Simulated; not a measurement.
# Rb2O3: a trial structure relaxed, part 2 of 4

Aim: relax Rb2O3 from this start, La2O3 type (P321, No. 150), and see where it ends.

DFT PBE, scalar-relativistic, plane waves, PAW.

## Step 3: Coarse relaxation

File input.yaml:

```yaml
crystal:
  lattice:
    - [4.2049774969, 0.0, 0.0]
    - [-2.1024887484, 3.6416173346, 0.0]
    - [0.0, 0.0, 6.5482091141]
  atoms:
    - { symbol: Rb, position: [0.3333333333, 0.6666666667, 0.25] }
    - { symbol: Rb, position: [0.6666666667, 0.3333333333, 0.75] }
    - { symbol: O, position: [0.25, 0.25, 0.0], spin: 0.59 }
    - { symbol: O, position: [0.75, 0.0, 0.0], spin: 0.59 }
    - { symbol: O, position: [0.0, 0.75, 0.0], spin: 0.59 }
basis:
  ecutwfc: 420
kpoints:
  mp_grid: { grid: [6, 6, 4] }
hamiltonian:
  xc: pbe
scf:
  occupations: { method: gaussian, width: 0.1 }
  lower_state_search: "off"
output:
  forces: true
  stress: true
  eigenvalues: true
  populations: true
magnetization:
  spin_polarized: true
relax:
  adjacent_minimum: "off"
  f_tol: 0.04
  max_steps: 70
  cell: { stress_tol: 0.4 }
```

Started as:

```bash
> dft run input.yaml --threads 1 --pin off --max-ram 2560MiB --backend cpu --events-out ev --progress --plain --runs-dir out
```

Standard output:

```text
Warning: RAYON_NUM_THREADS=1 ignored (pool sized by the plan → 1); use --threads N
Engine: dft, x86_64-unknown-linux-gnu
Pseudopotentials: kind: paw
Pseudopotential: Rb, paw, valence charge 9, recommended cutoff 420 eV (normal), Rb.paw
Pseudopotential: O, paw, valence charge 6, recommended cutoff 420 eV (normal), O.paw
Functional definition: PBE
  parameter kappa = 0.804
  parameter beta = 0.06672455060314922
  exchange = pbe_x(kappa = kappa, mu = beta*pi^2/3)
  correlation = pbe_c(beta = beta)
Crystal: 5 atoms, lattice volume = 100.272 Å³
Basis set: ecut = 420 eV, 1923 PW (Γ), exchange–correlation on 60×60×90 points (8 copies of the dense FFT grid, shifted against one another)
Bands: 24, of which v1, the nominal top of the filled ones, is band 18 counted from 1 (17 counted from 0)
Symmetry: 6 space group operations
Space group: P321 (ITA 150), of the structure as read, at distance tolerance 4.6e-5 Å
Magnetic group: BNS 150.25 (UNI 1255), of the structure as read, at distance tolerance 4.6e-5 Å
k-points: 24 of 144 (time reversal used)
Non-local potential: Rb, projectors of the file, l = 0: 3, l = 1: 2, l = 2: 2
Non-local potential: O, projectors of the file, l = 0: 2, l = 1: 2, l = 2: 1
PAW form: soft (Blöchl's): semilocal exchange-correlation on the pseudo side does not see the compensation charge
PAW one-centre angular grid: Rb, 110 points (default); XC on 64 Gauss nodes
PAW one-centre angular grid: O, 110 points (default); XC on 64 Gauss nodes
Initial density: superposition of atomic densities (chi_scale 0.1, normalization cell, long waves kept (reshape's long-wave potential 0.34 eV rms))
Starting moments: Σ|m| = 1.77 μB on 3 of 5 sites
Initial wavefunctions: pseudopotential atomic-orbital guess
Functional: x = pbe(κ = 0.804, μ = 0.2195149727645171), c = pbe(β = 0.06672455060314922)
SCF iter   1: F=—  HF=-8236.810494 eV  |F-HF|=—  |Δ(HF+E_count)|=         —  Δρ=1.10e-1 (↑1.10e-1 ↓6.57e-2)  dr2=6.49e1  dr2_m=6.34e-1  M=0.147 μB ∫|m|=0.396 μB  β_m=0.30  ethr=3.10e-3  ⟨swp⟩=8.9  Hψ=6600  notcnv=0
preconditioner: auto → Kerker (q_TF=auto, 2.300 Å⁻¹)  [metal: Δε(μ)=0.025 eV  Ē_g=11.605 eV  σ=0.100 eV  W_gap=0.14  n_scr=22 (ndim 8)  ℏωp=21.0 eV  f_vac=0.000  D(μ)=1.44/eV (n_scr^D=2)]
spin=Collinear: Kerker preconditioning applied to the charge; magnetization (m = ρ↑ − ρ↓) channel mixes plain (no charge-response kernel on spin).
SCF iter   2: F=—  HF=-8229.555394 eV  |F-HF|=—  |Δ(HF+E_count)|=    7.26e0  Δρ=4.13e-2 (↑4.13e-2 ↓3.68e-2)  dr2=1.17e1  dr2_m=1.05e-1  M=1.039 μB ∫|m|=1.061 μB  β_m=0.30  ethr=3.10e-3  ⟨swp⟩=3.0  Hψ=2787  notcnv=0  defer=49
SCF iter   3: F=—  HF=-8227.980939 eV  |F-HF|=—  |Δ(HF+E_count)|=    1.57e0  Δρ=2.43e-2 (↑2.43e-2 ↓2.26e-2)  dr2=1.83e0  dr2_m=1.16e-1  M=1.431 μB ∫|m|=1.445 μB  β_m=1.00  ethr=3.10e-3  ⟨swp⟩=2.9  Hψ=2346  notcnv=0  defer=46
SCF iter   4: F=—  HF=-8227.483339 eV  |F-HF|=—  |Δ(HF+E_count)|=   4.98e-1  Δρ=9.37e-3 (↑9.21e-3 ↓9.37e-3)  dr2=3.76e-1  dr2_m=3.65e-2  M=1.683 μB ∫|m|=1.705 μB  β_m=1.00  ethr=3.10e-3  ⟨swp⟩=2.0  Hψ=2197  notcnv=0  defer=48
SCF iter   5: F=—  HF=-8227.467387 eV  |F-HF|=—  |Δ(HF+E_count)|=   1.60e-2  Δρ=8.89e-3 (↑8.89e-3 ↓7.55e-3)  dr2=1.01e-1  dr2_m=1.49e-2  M=1.823 μB ∫|m|=1.852 μB  β_m=1.00  ethr=1.05e-3  ⟨swp⟩=3.4  Hψ=2160  notcnv=0  defer=40
SCF iter   6: F=—  HF=-8227.513788 eV  |F-HF|=—  |Δ(HF+E_count)|=   4.64e-2  Δρ=5.64e-3 (↑5.64e-3 ↓2.33e-3)  dr2=4.61e-2  dr2_m=6.39e-3  M=1.910 μB ∫|m|=1.944 μB  β_m=1.00  ethr=2.80e-4  ⟨swp⟩=3.5  Hψ=2173  notcnv=0  defer=40
SCF iter   7: F=—  HF=-8227.523628 eV  |F-HF|=—  |Δ(HF+E_count)|=   9.84e-3  Δρ=1.46e-3 (↑1.27e-3 ↓1.46e-3)  dr2=3.03e-3  dr2_m=1.93e-4  M=1.917 μB ∫|m|=1.954 μB  β_m=0.30  ethr=1.28e-4  ⟨swp⟩=2.2  Hψ=2048  notcnv=0  defer=39
Mixer restart at iter 7: flushing history
spin-set hold released at iteration 7 (site moments contracting): the magnetisation degrees of freedom join the quasi-Newton model from the next iteration; the mixer history was flushed
SCF iter   8: F=—  HF=-8227.537407 eV  |F-HF|=—  |Δ(HF+E_count)|=   1.38e-2  Δρ=1.18e-3 (↑1.04e-3 ↓1.18e-3)  dr2=1.83e-3  dr2_m=4.97e-4  M=1.934 μB ∫|m|=1.972 μB  β_m=0.65  ethr=8.43e-6  ⟨swp⟩=2.1  Hψ=1559  notcnv=0  defer=39
SCF iter   9: F=—  HF=-8227.554564 eV  |F-HF|=—  |Δ(HF+E_count)|=   1.72e-2  Δρ=4.18e-4 (↑2.79e-4 ↓4.18e-4)  dr2=2.59e-4  dr2_m=7.16e-5  M=1.960 μB ∫|m|=2.002 μB  β_m=0.71  ethr=5.08e-6  ⟨swp⟩=2.0  Hψ=2112  notcnv=0  defer=39
SCF iter  10: F=—  HF=-8227.555047 eV  |F-HF|=—  |Δ(HF+E_count)|=   4.83e-4  Δρ=1.78e-4 (↑1.78e-4 ↓1.34e-4)  dr2=1.11e-4  dr2_m=1.05e-5  M=1.961 μB ∫|m|=2.004 μB  β_m=0.86  ethr=7.19e-7  ⟨swp⟩=2.3  Hψ=1757  notcnv=0  defer=39
SCF iter  11: F=—  HF=-8227.555328 eV  |F-HF|=—  |Δ(HF+E_count)|=   2.81e-4  Δρ=6.25e-5 (↑6.25e-5 ↓5.65e-5)  dr2=2.18e-5  dr2_m=5.37e-8  M=1.961 μB ∫|m|=2.004 μB  β_m=0.93  ethr=3.10e-7  ⟨swp⟩=2.0  Hψ=1813  notcnv=0  defer=39
SCF iter  12: F=—  HF=-8227.555409 eV  |F-HF|=—  |Δ(HF+E_count)|=   8.06e-5  Δρ=3.42e-5 (↑3.00e-5 ↓3.42e-5)  dr2=2.63e-6  dr2_m=7.07e-7  M=1.962 μB ∫|m|=2.005 μB  β_m=0.96  ethr=6.06e-8  ⟨swp⟩=2.0  Hψ=1758  notcnv=0  defer=39
SCF iter  13: F=—  HF=-8227.555414 eV  |F-HF|=—  |Δ(HF+E_count)|=   4.92e-6  Δρ=6.85e-6 (↑6.06e-6 ↓6.85e-6)  dr2=6.12e-7  dr2_m=6.62e-9  M=1.961 μB ∫|m|=2.005 μB  β_m=0.98  ethr=7.30e-9  ⟨swp⟩=2.0  Hψ=1746  notcnv=0  defer=39
SCF iter  14: F=—  HF=-8227.555414 eV  |F-HF|=—  |Δ(HF+E_count)|=   3.27e-7  Δρ=5.75e-6 (↑5.75e-6 ↓3.90e-6)  dr2=1.38e-7  dr2_m=1.35e-8  M=1.961 μB ∫|m|=2.004 μB  β_m=0.99  ethr=1.70e-9  ⟨swp⟩=2.1  Hψ=1727  notcnv=0  defer=39
SCF iter  15: F=-8227.555414 eV  HF=-8227.555414 eV  |F-HF|=6.90e-9  |Δ(HF+E_count)|=   1.02e-8  Δρ=2.11e-6 (↑2.11e-6 ↓1.50e-6)  dr2=1.48e-8  dr2_m=1.82e-9  M=1.961 μB ∫|m|=2.004 μB  ethr=2.78e-10  ⟨swp⟩=9.7  Hψ=5527  notcnv=0
SCF 1 converged in 15 iterations: F = -8227.555414 eV  dr2 = 1.48e-8
relax step   1: F+E_penalty+E_count = -8227.55541388 eV  Δ(F+E_penalty+E_count) = +0.000e0 eV  max|allowed force component| = 3.589e0 eV/Å  Δτ_max = 0.0000 Å  P = +16.285 GPa  Ω = 100.272 Å³  (15 SCF iters, dr2 threshold 1.00e-7 eV, accepted)
[... from here on, the SCF cycles and remarks between the steps are left out ...]
relax step   2: F+E_penalty+E_count = -8228.87382607 eV  Δ(F+E_penalty+E_count) = -1.318e0 eV  max|allowed force component| = 1.291e-1 eV/Å  Δτ_max = 0.1850 Å  P = +3.139 GPa  Ω = 112.958 Å³  energy of the carried Pulay correction = -2.643e-2 eV  (8 SCF iters, dr2 threshold 5.00e-7 eV, accepted)
relax step   3: F+E_penalty+E_count = -8229.07259712 eV  Δ(F+E_penalty+E_count) = -1.988e-1 eV  max|allowed force component| = 8.471e-2 eV/Å  Δτ_max = 0.0754 Å  P = +1.181 GPa  Ω = 123.270 Å³  energy of the carried Pulay correction = -4.572e-2 eV  (8 SCF iters, dr2 threshold 5.00e-7 eV, accepted)
relax step   4: F+E_penalty+E_count = -8229.13025791 eV  Δ(F+E_penalty+E_count) = -5.766e-2 eV  max|allowed force component| = 1.122e-1 eV/Å  Δτ_max = 0.0362 Å  P = -0.364 GPa  Ω = 126.891 Å³  energy of the carried Pulay correction = -5.208e-2 eV  (8 SCF iters, dr2 threshold 5.00e-7 eV, accepted)
relax step   5: F+E_penalty+E_count = -8229.14604528 eV  Δ(F+E_penalty+E_count) = -1.579e-2 eV  max|allowed force component| = 5.655e-2 eV/Å  Δτ_max = 0.0352 Å  P = -0.203 GPa  Ω = 124.288 Å³  energy of the carried Pulay correction = -4.753e-2 eV  (7 SCF iters, dr2 threshold 5.00e-7 eV, accepted)
relax step   6: F+E_penalty+E_count = -8229.16291694 eV  Δ(F+E_penalty+E_count) = -1.687e-2 eV  max|allowed force component| = 5.379e-2 eV/Å  Δτ_max = 0.0679 Å  P = +0.106 GPa  Ω = 119.758 Å³  energy of the carried Pulay correction = -3.935e-2 eV  (7 SCF iters, dr2 threshold 2.00e-7 eV, accepted)
relax step   7: F+E_penalty+E_count = -8229.16436756 eV  Δ(F+E_penalty+E_count) = -1.451e-3 eV  max|allowed force component| = 1.464e-2 eV/Å  Δτ_max = 0.0133 Å  P = +0.036 GPa  Ω = 119.371 Å³  energy of the carried Pulay correction = -3.864e-2 eV  (6 SCF iters, dr2 threshold 1.81e-7 eV, accepted)
relax step   8: F+E_penalty+E_count = -8229.41253159 eV  Δ(F+E_penalty+E_count) = -2.482e-1 eV  max|allowed force component| = 7.838e-2 eV/Å  Δτ_max = 0.0000 Å  P = +2.379 GPa  Ω = 119.371 Å³  stress off target by 3.31e0 GPa  SCF on the basis re-selected at this cell (its energy is not comparable with the rows above)  (7 SCF iters)
relax step   9: F+E_penalty+E_count = -8229.57552240 eV  Δ(F+E_penalty+E_count) = -1.630e-1 eV  max|allowed force component| = 1.167e-1 eV/Å  Δτ_max = 0.0333 Å  P = +1.246 GPa  Ω = 123.666 Å³  energy of the carried Pulay correction = -4.010e-3 eV  (7 SCF iters, dr2 threshold 5.00e-7 eV, accepted)
relax step  10: F+E_penalty+E_count = -8229.63444276 eV  Δ(F+E_penalty+E_count) = -5.892e-2 eV  max|allowed force component| = 1.593e-1 eV/Å  Δτ_max = 0.0403 Å  P = +0.191 GPa  Ω = 129.936 Å³  energy of the carried Pulay correction = -1.919e-2 eV  (7 SCF iters, dr2 threshold 5.00e-7 eV, accepted)
relax step  11: F+E_penalty+E_count = -8229.64504991 eV  Δ(F+E_penalty+E_count) = -1.061e-2 eV  max|allowed force component| = 1.844e-2 eV/Å  Δτ_max = 0.0096 Å  P = -0.137 GPa  Ω = 128.961 Å³  energy of the carried Pulay correction = -1.369e-2 eV  (6 SCF iters, dr2 threshold 5.00e-7 eV, accepted)
relax step  12: F+E_penalty+E_count = -8229.72214626 eV  Δ(F+E_penalty+E_count) = -7.710e-2 eV  max|allowed force component| = 5.953e-2 eV/Å  Δτ_max = 0.0000 Å  P = +0.360 GPa  Ω = 128.961 Å³  stress off target by 7.37e-1 GPa  SCF on the basis re-selected at this cell (its energy is not comparable with the rows above)  (6 SCF iters)
relax step  13: F+E_penalty+E_count = -8229.76141040 eV  Δ(F+E_penalty+E_count) = -3.926e-2 eV  max|allowed force component| = 6.630e-2 eV/Å  Δτ_max = 0.0349 Å  P = +0.464 GPa  Ω = 125.378 Å³  energy of the carried Pulay correction = +1.062e-2 eV  (7 SCF iters, dr2 threshold 5.00e-7 eV, accepted)
relax step  14: F+E_penalty+E_count = -8229.77360800 eV  Δ(F+E_penalty+E_count) = -1.220e-2 eV  max|allowed force component| = 1.928e-2 eV/Å  Δτ_max = 0.0524 Å  P = -0.115 GPa  Ω = 124.550 Å³  energy of the carried Pulay correction = +1.438e-2 eV  (7 SCF iters, dr2 threshold 5.00e-7 eV, accepted)
relax step  15: F+E_penalty+E_count = -8229.78076560 eV  Δ(F+E_penalty+E_count) = -7.158e-3 eV  max|allowed force component| = 5.669e-2 eV/Å  Δτ_max = 0.0514 Å  P = -0.143 GPa  Ω = 121.748 Å³  energy of the carried Pulay correction = +1.896e-2 eV  (7 SCF iters, accepted)
relax step  16: F+E_penalty+E_count = -8229.79237735 eV  Δ(F+E_penalty+E_count) = -1.161e-2 eV  max|allowed force component| = 8.027e-2 eV/Å  Δτ_max = 0.1485 Å  P = +0.072 GPa  Ω = 114.245 Å³  energy of the carried Pulay correction = +2.814e-2 eV  (11 SCF iters, dr2 threshold 2.01e-7 eV, accepted)
relax step  17: F+E_penalty+E_count = -8229.79084621 eV  Δ(F+E_penalty+E_count) = +1.531e-3 eV  max|allowed force component| = 3.549e-2 eV/Å  Δτ_max = 0.0257 Å  P = -0.041 GPa  Ω = 116.440 Å³  energy of the carried Pulay correction = +2.545e-2 eV  (7 SCF iters, dr2 threshold 4.03e-7 eV, accepted)
relax step  18: F+E_penalty+E_count = -8229.78467842 eV  Δ(F+E_penalty+E_count) = +6.168e-3 eV  max|allowed force component| = 3.732e-2 eV/Å  Δτ_max = 0.0000 Å  P = +0.046 GPa  Ω = 116.440 Å³  stress off target by 1.89e-1 GPa  SCF on the basis re-selected at this cell (its energy is not comparable with the rows above)  (5 SCF iters)
basis re-selected at this cell: Δ(F+E_penalty+E_count) = +6.168e-3 eV, ΔP = +0.087 GPa vs the last step (what re-selecting the basis moved, of the pressure what is left beyond the Pulay correction that the steps carried, after the strain that the cell walked since its last selection, with what the two solves' SCF thresholds leave and, on support functions, any second-order correction that the steps lacked; it is no measure of the basis error at this ecutwfc). The dense FFT grid was sized anew with the basis: this SCF ran on 40×40×32 points, the steps before it on 36×36×36, so part of this shift can come from that change (see relax.cell in the input reference). This SCF's stress stands 1.89e-1 GPa from its target on what of the cell is left free (relax.cell.stress_tol is 4.00e-1 GPa) and its largest allowed force component is 3.73e-2 eV/Å (relax.f_tol is 4.00e-2 eV/Å): within both
SCF converged after 5 iterations
Magnetization: 2.0000 μB (19.0000 up, 17.0000 down)
Absolute magnetization: 2.0585 μB (∫|ρ↑−ρ↓|, with the PAW one-centre terms)
Spin contamination: 0.0072 ħ² per cell (⟨S²⟩ above its minimum at these occupations)
Per-site moments (μB) at R_I (Å): [(0.014147660889101117, 1.1148897421414925), (0.014147660889101306, 1.1148897421414925), (0.5454785052769398, 0.7729071357182229), (0.5454785052769398, 0.7729071357182229), (0.5454785052769396, 0.7729071357182229)]
Free energy (F): -8229.784678 eV
Harris-Foulkes:  -8229.784678 eV  (|F-HF|=3.69e-10)
Internal energy: -8229.761007 eV  (E = F + TS)
E sigma→0 (E₀):  -8229.772842 eV
Entropy (-TS):   -0.023672 eV (-4.734 meV/atom)
Fermi energy:    4.005910 eV
--- Per-component energies (eV) ---
  E_band       = -231.218274
  E_kinetic    = 896.985608
  E_local      = -2438.134880  (includes V_loc(G=0)·N_el)
  E_nonlocal   = 492.473045
  E_hartree    = 772.952150
  E_xc         = -479.719742
  E_vxc        = -552.234501  (∫ρ·V_xc dr)
  E_paw        = -5706.157960  (= ΣΔE_a)
  E_vpaw       = -176.218387  (= ΣTr[D̂ρ^β])
  E_aug_tail   = 0.006696  (compensation charges beyond the density's cutoff)
  E_ewald      = -1768.165924
  E_smearing   = -0.023672  (= −TS)
  E_closure    = 0.000000  (closes the sum)
  Σ components = -8229.784678   (vs F -8229.784678, Δ=0.00e0)
--- Forces (eV/Å), atoms counted from 1 ---
  atom   1  Rb     0.00000000    -0.00000000    -0.00047976
  atom   2  Rb    -0.00000000     0.00000000     0.00047976
  atom   3  O     -0.01865928    -0.03231882    -0.00000000
  atom   4  O      0.03731856    -0.00000000     0.00000000
  atom   5  O     -0.01865928     0.03231882    -0.00000000
  max |Σ_I F_I| component: 2.13e-16 eV/Å
--- Stress (GPa, compression-positive) ---
        0.163723      -0.000000      -0.000000
       -0.000000       0.163723       0.000000
       -0.000000       0.000000      -0.189322
  P = ⅓ Tr σ = 0.0460 GPa (0.460 kbar)
--- Band table (eV; the first three rows and the last of 48) ---
  k-point 0 ↑: bands = ["-22.9408", "-22.7480", "-15.5612", "-12.4269", "-12.4269", "-7.2661", "-7.2661", "-7.0878", "-6.8290", "-6.6001", "-6.6001", "-1.4160", "-0.1017", "-0.1017", "0.6103", "2.7415", "2.7415", "3.4543", "4.1994", "4.1994", "6.4894", "8.7359", "9.6993", "9.6993"]
  k-point 1 ↑: bands = ["-22.9261", "-22.7575", "-15.5646", "-12.4216", "-12.4199", "-7.2726", "-7.1416", "-7.1121", "-6.9273", "-6.7443", "-6.5944", "-1.3322", "-0.1390", "-0.1124", "0.4503", "2.7033", "2.7569", "3.5348", "4.1511", "4.1724", "7.2165", "9.2120", "9.4814", "9.5856"]
  k-point 2 ↑: bands = ["-22.9092", "-22.7690", "-15.5680", "-12.4146", "-12.4146", "-7.1524", "-7.1524", "-7.1027", "-7.0560", "-6.7343", "-6.7343", "-1.2466", "-0.1502", "-0.1502", "0.2949", "2.7203", "2.7203", "3.6131", "4.1232", "4.1232", "8.2764", "9.3905", "9.3905", "9.5582"]
  k-point 23 ↓: bands = ["-22.8212", "-22.8212", "-14.5478", "-11.3943", "-11.3943", "-7.3282", "-7.1629", "-7.1629", "-6.6803", "-6.6803", "-6.5883", "-0.3260", "0.9658", "1.1946", "1.1946", "3.1076", "3.1076", "5.0946", "5.1681", "5.1681", "9.4885", "9.4885", "9.6979", "10.3693"]
--- Relaxed structure (15 steps of the walk, 15 accepted, 3 SCFs on fresh bases) ---
  F+E_penalty+E_count = -8229.78467842 eV   max|allowed force component| = 3.732e-2 eV/Å   (the final SCF, on the basis selected at the relaxed cell)
  cell:  # Å, volume = 116.4399 Å³
    - [5.4142684335610225, -3.716916612424642e-11, -3.727785623772928e-18]
    - [-2.707134216748321, 4.688894006390608, 1.8638928118864653e-18]
    - [-5.805101172405492e-18, 3.991525829535568e-29, 4.586606974533253]
  atoms:
    - { symbol: Rb, position: [0.3333333333333333, 0.6666666666666669, 0.324875244173491] }
    - { symbol: Rb, position: [0.6666666666666667, 0.3333333333333334, 0.675124755826509] }
    - { symbol: O, position: [0.19980343614736307, 0.19980343614736307, -1.1929001691407416e-18] }
    - { symbol: O, position: [0.8001965638526368, -1.3476972511229955e-18, 2.3858003382814878e-18] }
    - { symbol: O, position: [-5.551115123125783e-17, 0.8001965638526368, -1.1929001691407456e-18] }
--- Löwdin populations: 5 sites ---
  site symbol       q [e]    m [muB]
     0     Rb      8.1519     0.0293
     1     Rb      8.1519     0.0293
     2      O      6.4988     0.6428
     3      O      6.4988     0.6428
     4      O      6.4988     0.6428
  spilling = 0.005546 (of n_electrons = 36.000000)
```

Run time: 2.8 min. Hardware: 1 thread of AMD EPYC 7B13 (Zen 3), shared host; peak memory 0.48 GiB.

The steps of the relaxation:

| step | E - E(step 1) (eV/cell) | largest force component (eV/Å) | pressure (GPa) | volume (Å³) |
| --- | --- | --- | --- | --- |
| 1 | 0.0000 | 3.5893 | 16.29 | 100.27 |
| 2 | -1.3184 | 0.1291 | 3.14 | 112.96 |
| 3 | -1.5172 | 0.0847 | 1.18 | 123.27 |
| 4 | -1.5748 | 0.1122 | -0.36 | 126.89 |
| 5 | -1.5906 | 0.0566 | -0.20 | 124.29 |
| 6 | -1.6075 | 0.0538 | 0.11 | 119.76 |
| 7 | -1.6090 | 0.0146 | 0.04 | 119.37 |
| 8 | -1.8571 | 0.0784 | 2.38 | 119.37 |
| 9 | -2.0201 | 0.1167 | 1.25 | 123.67 |
| 10 | -2.0790 | 0.1593 | 0.19 | 129.94 |
| 11 | -2.0896 | 0.0184 | -0.14 | 128.96 |
| 12 | -2.1667 | 0.0595 | 0.36 | 128.96 |
| 13 | -2.2060 | 0.0663 | 0.46 | 125.38 |
| 14 | -2.2182 | 0.0193 | -0.11 | 124.55 |
| 15 | -2.2254 | 0.0567 | -0.14 | 121.75 |
| 16 | -2.2370 | 0.0803 | 0.07 | 114.24 |
| 17 | -2.2354 | 0.0355 | -0.04 | 116.44 |
| 18 | -2.2293 | 0.0373 | 0.05 | 116.44 |

Step 1 is the start. Steps 8, 12, 18 each repeat the geometry before them on a plane-wave basis chosen anew, so the energy can jump there without any move. The walk judges its steps with a correction for the finite basis (Pulay term) that this column leaves out, so accepted steps can climb here and lower ones be refused.

|  | before | after | change |
| --- | --- | --- | --- |
| a (Å) | 4.205 | 5.414 | +28.8 % |
| b (Å) | 4.205 | 5.414 | +28.8 % |
| c (Å) | 6.548 | 4.587 | -30.0 % |
| volume (Å³/atom) | 20.05 | 23.29 | +16.1 % |
| shortest distance (Å) | 1.821 | 1.874 | +2.9 % |
| space group (0.01 Å) | P321 | P321 | same |

The run keeps the 6 symmetry operations of the start, so it could not have lowered the symmetry.

By site:

| atom | moment in the atom's sphere (μB) | Löwdin electrons |
| --- | --- | --- |
| Rb1 | 0.01 | 8.15 |
| Rb2 | 0.01 | 8.15 |
| O3 | 0.55 | 6.50 |
| O4 | 0.55 | 6.50 |
| O5 | 0.55 | 6.50 |

The Löwdin counts miss 0.20 of the 36 electrons, which the atomic orbitals do not span, so they are no charges.

(Continued in part 3 of 4.)
